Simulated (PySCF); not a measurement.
**CH₅ClOSi: core binding energies at several levels of theory**

Aim: compute the core binding energies of CH₅ClOSi (`CO[SiH2]Cl`) at several levels, and see how far they spread and what each costs.

The runs use PySCF 2.14.0, with density-fitted response routines of our own; the level of theory stands in each step. All values are computed, except where a source is named. Atoms count from 0, in the outputs and in this text.

## Step 1: The starting structure

9 atoms, charge 0, multiplicity 1; geometry from: GFN2-xTB. The atoms were then displaced at random by about 0.01 Å, so the start is not that level's minimum.

Bonds of the start (Å): C0–O1 1.38, O1–Si2 1.60, Si2–Cl3 2.03, C0–H4 1.08, C0–H5 1.09, C0–H6 1.11, Si2–H7 1.46, Si2–H8 1.49.

## Step 2: Geometry optimisation at PBE0-D3(BJ)/def2-SVP

Job settings and geometry (Å):

```
{"job": {"xc": "PBE0", "basis": "def2-SVP", "d3": "d3bj", "grid": 1, "shake": 0.01, "kind": "geom"}, "charge": 0, "multiplicity": 1}
C     -1.383790     0.100010    -0.164250
O     -0.084120     0.483060    -0.411270
Si     1.268830    -0.147600     0.166920
Cl     2.710820     0.981570    -0.708190
H     -1.597810    -0.899630    -0.524240
H     -1.639420     0.188520     0.894890
H     -2.035740     0.814540    -0.715740
H      1.457760    -1.539430    -0.218580
H      1.361290     0.001820     1.646720
```

Started as:

```bash
$ OMP_NUM_THREADS=1 python probes_run.py task.json out
```

One launch serves the whole session: the jobs run in the order shown.

The log of the run:

```text
step   0  E = -865.37236147  max force = 0.022183
step   1  E = -865.37609283  max force = 0.005526
step   2  E = -865.37637616  max force = 0.001506
step   3  E = -865.37641536  max force = 0.001044
step   4  E = -865.37643283  max force = 0.000877
step   5  E = -865.37642944  max force = 0.001239
step   6  E = -865.37643070  max force = 0.000796
step   7  E = -865.37644314  max force = 0.000768
step   8  E = -865.37644989  max force = 0.000856
step   9  E = -865.37645622  max force = 0.000701
step  10  E = -865.37646297  max force = 0.000295
optimisation converged
```

Wall time 25 s (1 thread of Arm Neoverse V2, shared host); peak memory 0.37 GiB.

The steps of the relaxation:

```
step  energy from step 0 (eV)  largest force component (eV/Å)
   0                   0.0000                          1.1407
   1                  -0.1015                          0.2842
   2                  -0.1092                          0.0774
   3                  -0.1103                          0.0537
   4                  -0.1108                          0.0451
   5                  -0.1107                          0.0637
   6                  -0.1107                          0.0409
   7                  -0.1111                          0.0395
   8                  -0.1113                          0.0440
   9                  -0.1114                          0.0360
  10                  -0.1116                          0.0152
```

Distances of close pairs at the start and the end, largest changes first:

```
   bond  before (Å)  after (Å)  change (Å)
 O1–Si2       1.601      1.651      +0.050
 Si2–H7       1.457      1.490      +0.034
  C0–O1       1.377      1.402      +0.024
Si2–Cl3       2.030      2.052      +0.022
  C0–H4       1.084      1.105      +0.021
  C0–H6       1.113      1.100      -0.014
  C0–H5       1.093      1.105      +0.012
 Si2–H8       1.490      1.490      -0.000
```

The next job starts from the end point, and lists it.

```
                         at the end point                 value
  point group (found at 0.08 Å tolerance)                    C1
rotational constants (GHz, main isotopes)  16.047, 2.070, 1.898
                        dipole moment (D)                  2.50
```

## Step 3: Core holes by ΔSCF: SCAN, X2C

Job settings and geometry (Å):

```
{"job": {"kind": "xps"}, "charge": 0, "multiplicity": 1}
C     -0.023549     2.515078    -1.122275
O      1.289343     2.889105    -1.440053
Si     2.649250     2.159852    -0.854116
Cl     4.245643     3.082384    -1.754275
H     -0.251586     1.486359    -1.456025
H     -0.223108     2.577961    -0.036831
H     -0.715582     3.199696    -1.634144
H      2.676588     0.712662    -1.209050
H      2.767968     2.343611     0.619681
```

Method: delta-SCF UKS SCAN, pcX-2 on the ionised atom, pcseg-1 elsewhere, spin-free X2C.

The log of the run:

```text
ground state, core basis on atom 0 (C), 120 functions
  cycle   1  E = -867.85258093  |g| = 6.36e-01
  cycle   2  E = -867.60742078  |g| = 1.27e+00
  cycle   3  E = -867.93228229  |g| = 1.14e-01
  cycle   4  E = -867.93481714  |g| = 4.91e-02
  cycle   5  E = -867.93551514  |g| = 9.63e-03
  cycle   6  E = -867.93554062  |g| = 2.06e-03
  cycle   7  E = -867.93554297  |g| = 7.48e-04
  cycle   8  E = -867.93553926  |g| = 2.25e-04
  E(ground) = -867.97587774 Eh
hole in C 1s of atom 0
  cycle   1  E = -856.62812644  |g| = 1.49e+00
  cycle   2  E = -853.80995534  |g| = 2.43e+00
  cycle   3  E = -856.75380388  |g| = 9.32e-01
  cycle   4  E = -857.09933127  |g| = 4.40e-01
  cycle   5  E = -857.16602190  |g| = 1.45e-01
  cycle   6  E = -857.17334830  |g| = 4.42e-02
  cycle   7  E = -857.17455159  |g| = 1.23e-02
  cycle   8  E = -857.17464963  |g| = 4.60e-03
  cycle   9  E = -857.17466616  |g| = 1.53e-03
  cycle  10  E = -857.17466987  |g| = 5.86e-04
  cycle  11  E = -857.17467029  |g| = 1.51e-04
  E(ion) = -857.21385283 Eh   <S^2> = 0.7717   hole on atom = 1.000   binding energy = 292.850 eV
ground state, core basis on atom 1 (O), 120 functions
  cycle   1  E = -867.96731036  |g| = 9.92e-02
  cycle   2  E = -867.96654151  |g| = 7.77e-02
  cycle   3  E = -867.96702700  |g| = 6.00e-02
  cycle   4  E = -867.96765161  |g| = 5.18e-03
  cycle   5  E = -867.96765635  |g| = 9.97e-04
  cycle   6  E = -867.96765821  |g| = 1.21e-04
  E(ground) = -868.00638356 Eh
hole in O 1s of atom 1
  cycle   1  E = -847.35194706  |g| = 2.23e+00
  cycle   2  E = -846.81152479  |g| = 2.25e+00
  cycle   3  E = -848.11261730  |g| = 4.29e-01
  cycle   4  E = -848.15894295  |g| = 1.68e-01
  cycle   5  E = -848.17510755  |g| = 5.55e-02
  cycle   6  E = -848.17703688  |g| = 8.10e-03
  cycle   7  E = -848.17706594  |g| = 2.62e-03
  cycle   8  E = -848.17706962  |g| = 9.46e-04
  cycle   9  E = -848.17706974  |g| = 2.83e-04
  E(ion) = -848.21524009 Eh   <S^2> = 0.7616   hole on atom = 1.000   binding energy = 538.544 eV
ground state, core basis on atom 2 (Si), 131 functions
  cycle   1  E = -868.03687062  |g| = 2.99e-01
  cycle   2  E = -868.03466473  |g| = 1.41e-01
  cycle   3  E = -868.03312222  |g| = 1.63e-01
  cycle   4  E = -868.03807092  |g| = 1.70e-02
  cycle   5  E = -868.03812042  |g| = 3.15e-03
  cycle   6  E = -868.03812203  |g| = 3.75e-04
  E(ground) = -868.03808246 Eh
hole in Si 1s of atom 2
  cycle   1  E = -799.05624638  |g| = 4.35e+00
  cycle   2  E = -798.86337375  |g| = 2.30e+00
  cycle   3  E = -799.47019081  |g| = 1.03e+00
  cycle   4  E = -800.03415811  |g| = 3.93e-01
  cycle   5  E = -800.08906275  |g| = 1.98e-01
  cycle   6  E = -800.10403063  |g| = 6.27e-02
  cycle   7  E = -800.10576490  |g| = 1.32e-02
  cycle   8  E = -800.10588723  |g| = 3.61e-03
  cycle   9  E = -800.10589398  |g| = 1.21e-03
  cycle  10  E = -800.10589580  |g| = 3.77e-04
  E(ion) = -800.11081913 Eh   <S^2> = 0.7522   hole on atom = 1.000   binding energy = 1848.395 eV
hole in Si 2p of atom 2
  cycle   1  E = -863.72224234  |g| = 1.24e+00
  cycle   2  E = -863.40704939  |g| = 1.28e+00
  cycle   3  E = -863.93281147  |g| = 4.31e-01
  cycle   4  E = -864.03448645  |g| = 1.33e-01
  cycle   5  E = -864.03821226  |g| = 8.96e-02
  cycle   6  E = -864.04174523  |g| = 1.53e-02
  cycle   7  E = -864.04186429  |g| = 3.92e-03
  cycle   8  E = -864.04187388  |g| = 1.35e-03
  cycle   9  E = -864.04187473  |g| = 3.01e-04
  E(ion) = -864.05021015 Eh   <S^2> = 0.7519   hole on atom = 1.003   binding energy = 108.516 eV
  2p3/2 = 108.353 eV   2p1/2 = 108.981 eV
ground state, core basis on atom 3 (Cl), 131 functions
  cycle   1  E = -868.11975707  |g| = 4.85e-01
  cycle   2  E = -868.11974194  |g| = 5.69e-02
  cycle   3  E = -868.11924998  |g| = 6.98e-02
  cycle   4  E = -868.12025851  |g| = 1.63e-02
  cycle   5  E = -868.12030147  |g| = 4.82e-03
  cycle   6  E = -868.12030756  |g| = 7.82e-04
  cycle   7  E = -868.12030833  |g| = 1.31e-04
  E(ground) = -868.14472763 Eh
hole in Cl 1s of atom 3
  cycle   1  E = -762.92175631  |g| = 5.47e+00
  cycle   2  E = -763.56953383  |g| = 2.07e+00
  cycle   3  E = -764.02231404  |g| = 5.89e-01
  cycle   4  E = -764.13477398  |g| = 2.42e-01
  cycle   5  E = -764.15148209  |g| = 1.41e-01
  cycle   6  E = -764.15891309  |g| = 2.42e-02
  cycle   7  E = -764.15905911  |g| = 1.25e-02
  cycle   8  E = -764.15912938  |g| = 1.98e-03
  cycle   9  E = -764.15913187  |g| = 5.80e-04
  cycle  10  E = -764.15913083  |g| = 1.37e-04
  E(ion) = -764.19161485 Eh   <S^2> = 0.7520   hole on atom = 1.000   binding energy = 2828.708 eV
hole in Cl 2p of atom 3
  cycle   1  E = -860.05785696  |g| = 1.70e+00
  cycle   2  E = -860.18902308  |g| = 1.15e+00
  cycle   3  E = -860.50287861  |g| = 1.62e-01
  cycle   4  E = -860.50759501  |g| = 1.37e-01
  cycle   5  E = -860.51426720  |g| = 4.63e-02
  cycle   6  E = -860.51513648  |g| = 1.04e-02
  cycle   7  E = -860.51518077  |g| = 3.65e-03
  cycle   8  E = -860.51518624  |g| = 4.55e-04
  E(ion) = -860.54859597 Eh   <S^2> = 0.7518   hole on atom = 1.001   binding energy = 206.701 eV
  2p3/2 = 206.117 eV   2p1/2 = 207.771 eV
```

Wall time 19 s (1 thread of Arm Neoverse V2, shared host); peak memory 0.43 GiB.

Binding energies by hole, beside the orbital energy of the ground state; the difference holds orbital relaxation and, for a density functional, its self-interaction error:

```
       hole  stands for                   environment  ΔSCF (eV; 2p as the shell's mean)  −ε (eV)   ⟨S²⟩
  C1s on C0          C0     methyl carbon bonded to O                             292.85    275.3  0.772
  O1s on O1          O1        oxygen bonded to C, Si                             538.54    517.0  0.762
Si1s on Si2         Si2  silicon bonded to Cl, O, 2 H                            1848.39   1794.9  0.752
Si2p on Si2         Si2  silicon bonded to Cl, O, 2 H                             108.56     97.6  0.752
Cl1s on Cl3         Cl3         chlorine bonded to Si                            2828.71   2763.5  0.752
Cl2p on Cl3         Cl3         chlorine bonded to Si                             206.67    193.4  0.752
```

With the spin-orbit splitting: Si2 2p3/2 108.35, 2p1/2 108.98 eV; Cl3 2p3/2 206.12, 2p1/2 207.77 eV. The table gives each 2p level as the mean over the whole 2p shell (two parts 2p3/2, one part 2p1/2), which differs a little from the single hole in the log.

## Step 4: Core holes by ΔSCF: B3LYP, X2C

Same as in step 3 but for these lines:

```diff
@@ -1,2 +1,2 @@
-{"job": {"kind": "xps"}, "charge": 0, "multiplicity": 1}
+{"job": {"kind": "xps", "xc": "B3LYP"}, "charge": 0, "multiplicity": 1}
 C     -0.023549     2.515078    -1.122275
```

Method: delta-SCF UKS B3LYP, pcX-2 on the ionised atom, pcseg-1 elsewhere, spin-free X2C.

The log of the run:

```text
ground state, core basis on atom 0 (C), 120 functions
  cycle   1  E = -867.89910497  |g| = 6.52e-01
  cycle   2  E = -867.71926875  |g| = 1.16e+00
  cycle   3  E = -867.98291129  |g| = 8.76e-02
  cycle   4  E = -867.98437575  |g| = 3.84e-02
  cycle   5  E = -867.98481301  |g| = 4.95e-03
  cycle   6  E = -867.98482024  |g| = 8.13e-04
  cycle   7  E = -867.98481993  |g| = 3.03e-04
  E(ground) = -867.98446106 Eh
hole in C 1s of atom 0
  cycle   1  E = -856.67985392  |g| = 1.50e+00
  cycle   2  E = -855.04554513  |g| = 2.27e+00
  cycle   3  E = -857.08457663  |g| = 5.12e-01
  cycle   4  E = -857.17708489  |g| = 3.35e-01
  cycle   5  E = -857.21768535  |g| = 9.08e-02
  cycle   6  E = -857.22071982  |g| = 2.20e-02
  cycle   7  E = -857.22096085  |g| = 5.51e-03
  cycle   8  E = -857.22098323  |g| = 1.88e-03
  cycle   9  E = -857.22098614  |g| = 6.19e-04
  cycle  10  E = -857.22098596  |g| = 1.75e-04
  E(ion) = -857.22051672 Eh   <S^2> = 0.7609   hole on atom = 1.000   binding energy = 292.902 eV
ground state, core basis on atom 1 (O), 120 functions
  cycle   1  E = -868.01543874  |g| = 6.90e-02
  cycle   2  E = -868.01518780  |g| = 4.95e-02
  cycle   3  E = -868.01539515  |g| = 3.58e-02
  cycle   4  E = -868.01560615  |g| = 2.24e-03
  cycle   5  E = -868.01560639  |g| = 4.25e-04
  E(ground) = -868.01532796 Eh
hole in O 1s of atom 1
  cycle   1  E = -847.41489109  |g| = 2.24e+00
  cycle   2  E = -847.01901008  |g| = 2.19e+00
  cycle   3  E = -848.19938972  |g| = 3.29e-01
  cycle   4  E = -848.22819166  |g| = 1.02e-01
  cycle   5  E = -848.23376585  |g| = 3.09e-02
  cycle   6  E = -848.23432249  |g| = 3.64e-03
  cycle   7  E = -848.23432812  |g| = 1.48e-03
  cycle   8  E = -848.23432924  |g| = 3.70e-04
  E(ion) = -848.23412040 Eh   <S^2> = 0.7568   hole on atom = 1.000   binding energy = 538.274 eV
ground state, core basis on atom 2 (Si), 131 functions
  cycle   1  E = -868.05964988  |g| = 1.75e-01
  cycle   2  E = -868.05906937  |g| = 9.14e-02
  cycle   3  E = -868.05942910  |g| = 7.38e-02
  cycle   4  E = -868.06040551  |g| = 1.24e-02
  cycle   5  E = -868.06043214  |g| = 1.94e-03
  cycle   6  E = -868.06043175  |g| = 1.74e-04
  E(ground) = -868.06019562 Eh
hole in Si 1s of atom 2
  cycle   1  E = -799.11490597  |g| = 4.39e+00
  cycle   2  E = -799.20173610  |g| = 2.15e+00
  cycle   3  E = -799.77172898  |g| = 8.61e-01
  cycle   4  E = -800.12850095  |g| = 3.38e-01
  cycle   5  E = -800.17549828  |g| = 1.33e-01
  cycle   6  E = -800.18235263  |g| = 3.33e-02
  cycle   7  E = -800.18286669  |g| = 6.19e-03
  cycle   8  E = -800.18289221  |g| = 1.14e-03
  cycle   9  E = -800.18289326  |g| = 2.93e-04
  E(ion) = -800.18270014 Eh   <S^2> = 0.7517   hole on atom = 1.000   binding energy = 1847.041 eV
hole in Si 2p of atom 2
  cycle   1  E = -863.74773580  |g| = 1.23e+00
  cycle   2  E = -863.60033258  |g| = 1.15e+00
  cycle   3  E = -864.00747731  |g| = 3.34e-01
  cycle   4  E = -864.06610364  |g| = 9.61e-02
  cycle   5  E = -864.06844233  |g| = 5.88e-02
  cycle   6  E = -864.06992162  |g| = 7.67e-03
  cycle   7  E = -864.06995416  |g| = 1.09e-03
  cycle   8  E = -864.06995510  |g| = 4.30e-04
  E(ion) = -864.06973140 Eh   <S^2> = 0.7523   hole on atom = 1.002   binding energy = 108.586 eV
  2p3/2 = 108.329 eV   2p1/2 = 108.952 eV
ground state, core basis on atom 3 (Cl), 131 functions
  cycle   1  E = -868.16814622  |g| = 2.63e-01
  cycle   2  E = -868.16828343  |g| = 4.56e-02
  cycle   3  E = -868.16827623  |g| = 3.80e-02
  cycle   4  E = -868.16853348  |g| = 1.20e-02
  cycle   5  E = -868.16855749  |g| = 2.40e-03
  cycle   6  E = -868.16856035  |g| = 2.75e-04
  E(ground) = -868.16816511 Eh
hole in Cl 1s of atom 3
  cycle   1  E = -763.06293783  |g| = 5.52e+00
  cycle   2  E = -763.75625881  |g| = 2.04e+00
  cycle   3  E = -764.21940269  |g| = 5.07e-01
  cycle   4  E = -764.29465090  |g| = 1.58e-01
  cycle   5  E = -764.30243530  |g| = 8.13e-02
  cycle   6  E = -764.30490707  |g| = 8.23e-03
  cycle   7  E = -764.30493259  |g| = 3.21e-03
  cycle   8  E = -764.30493811  |g| = 3.36e-04
  E(ion) = -764.30457243 Eh   <S^2> = 0.7511   hole on atom = 1.000   binding energy = 2826.272 eV
hole in Cl 2p of atom 3
  cycle   1  E = -860.12902599  |g| = 1.66e+00
  cycle   2  E = -860.30137307  |g| = 1.11e+00
  cycle   3  E = -860.58106582  |g| = 9.50e-02
  cycle   4  E = -860.58257533  |g| = 8.23e-02
  cycle   5  E = -860.58507238  |g| = 2.18e-02
  cycle   6  E = -860.58526324  |g| = 3.55e-03
  cycle   7  E = -860.58526919  |g| = 6.13e-04
  cycle   8  E = -860.58526981  |g| = 2.10e-04
  E(ion) = -860.58485532 Eh   <S^2> = 0.7519   hole on atom = 1.001   binding energy = 206.352 eV
  2p3/2 = 205.710 eV   2p1/2 = 207.360 eV
```

Run time: 22 s. Hardware: 1 thread of Arm Neoverse V2, shared host; peak memory 0.47 GiB.

Binding energies by hole, beside the orbital energy of the ground state; the difference holds orbital relaxation and, for a density functional, its self-interaction error:

```
       hole  stands for                   environment  ΔSCF (eV; 2p as the shell's mean)  −ε (eV)   ⟨S²⟩
  C1s on C0          C0     methyl carbon bonded to O                             292.90    278.7  0.761
  O1s on O1          O1        oxygen bonded to C, Si                             538.27    521.2  0.757
Si1s on Si2         Si2  silicon bonded to Cl, O, 2 H                            1847.04   1804.5  0.752
Si2p on Si2         Si2  silicon bonded to Cl, O, 2 H                             108.54    100.2  0.752
Cl1s on Cl3         Cl3         chlorine bonded to Si                            2826.27   2771.9  0.751
Cl2p on Cl3         Cl3         chlorine bonded to Si                             206.26    196.1  0.752
```

With the spin-orbit splitting: Si2 2p3/2 108.33, 2p1/2 108.95 eV; Cl3 2p3/2 205.71, 2p1/2 207.36 eV. The table gives each 2p level as the mean over the whole 2p shell (two parts 2p3/2, one part 2p1/2), which differs a little from the single hole in the log.

## Step 5: Core holes by ΔSCF: PBE0, X2C

Same as in step 4 but for these lines:

```diff
@@ -1,2 +1,2 @@
-{"job": {"kind": "xps", "xc": "B3LYP"}, "charge": 0, "multiplicity": 1}
+{"job": {"kind": "xps", "xc": "PBE0"}, "charge": 0, "multiplicity": 1}
 C     -0.023549     2.515078    -1.122275
```

Level: delta-SCF UKS PBE0, pcX-2 on the ionised atom, pcseg-1 elsewhere, spin-free X2C.

The log of the run:

```text
ground state, core basis on atom 0 (C), 120 functions
  cycle   1  E = -867.46106484  |g| = 5.91e-01
  cycle   2  E = -867.35125091  |g| = 9.58e-01
  cycle   3  E = -867.53110952  |g| = 7.12e-02
  cycle   4  E = -867.53209373  |g| = 2.90e-02
  cycle   5  E = -867.53234760  |g| = 3.54e-03
  cycle   6  E = -867.53235016  |g| = 5.82e-04
  cycle   7  E = -867.53235124  |g| = 2.23e-04
  E(ground) = -867.53226192 Eh
hole in C 1s of atom 0
  cycle   1  E = -856.25043087  |g| = 1.50e+00
  cycle   2  E = -855.30073850  |g| = 1.94e+00
  cycle   3  E = -856.71633209  |g| = 3.74e-01
  cycle   4  E = -856.77083716  |g| = 2.07e-01
  cycle   5  E = -856.78857220  |g| = 6.83e-02
  cycle   6  E = -856.79029194  |g| = 1.51e-02
  cycle   7  E = -856.79040517  |g| = 4.10e-03
  cycle   8  E = -856.79041858  |g| = 1.73e-03
  cycle   9  E = -856.79042304  |g| = 6.18e-04
  cycle  10  E = -856.79042381  |g| = 1.42e-04
  E(ion) = -856.79024261 Eh   <S^2> = 0.7644   hole on atom = 1.000   binding energy = 292.305 eV
ground state, core basis on atom 1 (O), 120 functions
  cycle   1  E = -867.56376381  |g| = 9.20e-02
  cycle   2  E = -867.56358861  |g| = 4.48e-02
  cycle   3  E = -867.56360646  |g| = 4.44e-02
  cycle   4  E = -867.56393635  |g| = 2.48e-03
  cycle   5  E = -867.56393631  |g| = 4.60e-04
  E(ground) = -867.56393115 Eh
hole in O 1s of atom 1
  cycle   1  E = -846.97677804  |g| = 2.24e+00
  cycle   2  E = -846.70598586  |g| = 2.08e+00
  cycle   3  E = -847.76958873  |g| = 3.06e-01
  cycle   4  E = -847.79557080  |g| = 8.31e-02
  cycle   5  E = -847.79910934  |g| = 2.53e-02
  cycle   6  E = -847.79948066  |g| = 3.04e-03
  cycle   7  E = -847.79948529  |g| = 1.35e-03
  cycle   8  E = -847.79948565  |g| = 3.98e-04
  E(ion) = -847.79957597 Eh   <S^2> = 0.7581   hole on atom = 1.000   binding energy = 537.815 eV
ground state, core basis on atom 2 (Si), 131 functions
  cycle   1  E = -867.60692965  |g| = 2.18e-01
  cycle   2  E = -867.60623899  |g| = 9.36e-02
  cycle   3  E = -867.60627407  |g| = 8.99e-02
  cycle   4  E = -867.60774725  |g| = 9.16e-03
  cycle   5  E = -867.60776280  |g| = 1.32e-03
  cycle   6  E = -867.60776346  |g| = 1.30e-04
  E(ground) = -867.60775249 Eh
hole in Si 1s of atom 2
  cycle   1  E = -798.69356296  |g| = 4.38e+00
  cycle   2  E = -798.94497931  |g| = 2.00e+00
  cycle   3  E = -799.44318258  |g| = 7.63e-01
  cycle   4  E = -799.72286249  |g| = 2.84e-01
  cycle   5  E = -799.75716583  |g| = 1.03e-01
  cycle   6  E = -799.76124704  |g| = 2.45e-02
  cycle   7  E = -799.76152858  |g| = 4.11e-03
  cycle   8  E = -799.76153954  |g| = 7.83e-04
  cycle   9  E = -799.76154043  |g| = 2.36e-04
  E(ion) = -799.76156298 Eh   <S^2> = 0.7518   hole on atom = 1.000   binding energy = 1846.189 eV
hole in Si 2p of atom 2
  cycle   1  E = -863.31127187  |g| = 1.23e+00
  cycle   2  E = -863.24514218  |g| = 1.05e+00
  cycle   3  E = -863.58248504  |g| = 3.01e-01
  cycle   4  E = -863.63039539  |g| = 7.94e-02
  cycle   5  E = -863.63206577  |g| = 4.81e-02
  cycle   6  E = -863.63304876  |g| = 5.73e-03
  cycle   7  E = -863.63306750  |g| = 9.66e-04
  cycle   8  E = -863.63306752  |g| = 4.19e-04
  E(ion) = -863.63307708 Eh   <S^2> = 0.7526   hole on atom = 1.003   binding energy = 108.156 eV
  2p3/2 = 107.998 eV   2p1/2 = 108.619 eV
ground state, core basis on atom 3 (Cl), 131 functions
  cycle   1  E = -867.71714931  |g| = 3.24e-01
  cycle   2  E = -867.71726714  |g| = 3.54e-02
  cycle   3  E = -867.71724066  |g| = 3.16e-02
  cycle   4  E = -867.71742086  |g| = 9.01e-03
  cycle   5  E = -867.71743453  |g| = 1.72e-03
  cycle   6  E = -867.71743640  |g| = 1.97e-04
  E(ground) = -867.71715706 Eh
hole in Cl 1s of atom 3
  cycle   1  E = -762.63315143  |g| = 5.51e+00
  cycle   2  E = -763.40339185  |g| = 1.93e+00
  cycle   3  E = -763.81642630  |g| = 4.30e-01
  cycle   4  E = -763.86967783  |g| = 1.27e-01
  cycle   5  E = -763.87491001  |g| = 6.07e-02
  cycle   6  E = -763.87629379  |g| = 6.61e-03
  cycle   7  E = -763.87631026  |g| = 2.34e-03
  cycle   8  E = -763.87631240  |g| = 2.37e-04
  E(ion) = -763.87600744 Eh   <S^2> = 0.7512   hole on atom = 1.000   binding energy = 2825.662 eV
hole in Cl 2p of atom 3
  cycle   1  E = -859.68397517  |g| = 1.65e+00
  cycle   2  E = -859.90082630  |g| = 1.04e+00
  cycle   3  E = -860.13790688  |g| = 7.84e-02
  cycle   4  E = -860.13900529  |g| = 6.69e-02
  cycle   5  E = -860.14068055  |g| = 1.73e-02
  cycle   6  E = -860.14079978  |g| = 2.85e-03
  cycle   7  E = -860.14080343  |g| = 5.97e-04
  cycle   8  E = -860.14080472  |g| = 1.90e-04
  E(ion) = -860.14045326 Eh   <S^2> = 0.7523   hole on atom = 1.001   binding energy = 206.173 eV
  2p3/2 = 205.532 eV   2p1/2 = 207.178 eV
```

It took 22 s on 1 thread of Arm Neoverse V2, shared host; peak memory 0.47 GiB.

The holes in one table. −ε is the ground-state orbital energy:

```
       hole  stands for                   environment  ΔSCF (eV; 2p as the shell's mean)  −ε (eV)   ⟨S²⟩
  C1s on C0          C0     methyl carbon bonded to O                             292.31    280.0  0.764
  O1s on O1          O1        oxygen bonded to C, Si                             537.82    523.4  0.758
Si1s on Si2         Si2  silicon bonded to Cl, O, 2 H                            1846.19   1808.2  0.752
Si2p on Si2         Si2  silicon bonded to Cl, O, 2 H                             108.21    101.0  0.753
Cl1s on Cl3         Cl3         chlorine bonded to Si                            2825.66   2777.0  0.751
Cl2p on Cl3         Cl3         chlorine bonded to Si                             206.08    197.4  0.752
```

With the spin-orbit splitting: Si2 2p3/2 108.00, 2p1/2 108.62 eV; Cl3 2p3/2 205.53, 2p1/2 207.18 eV. The table gives each 2p level as the mean over the whole 2p shell (two parts 2p3/2, one part 2p1/2), which differs a little from the single hole in the log.

(Continued in part 2 of 3.)
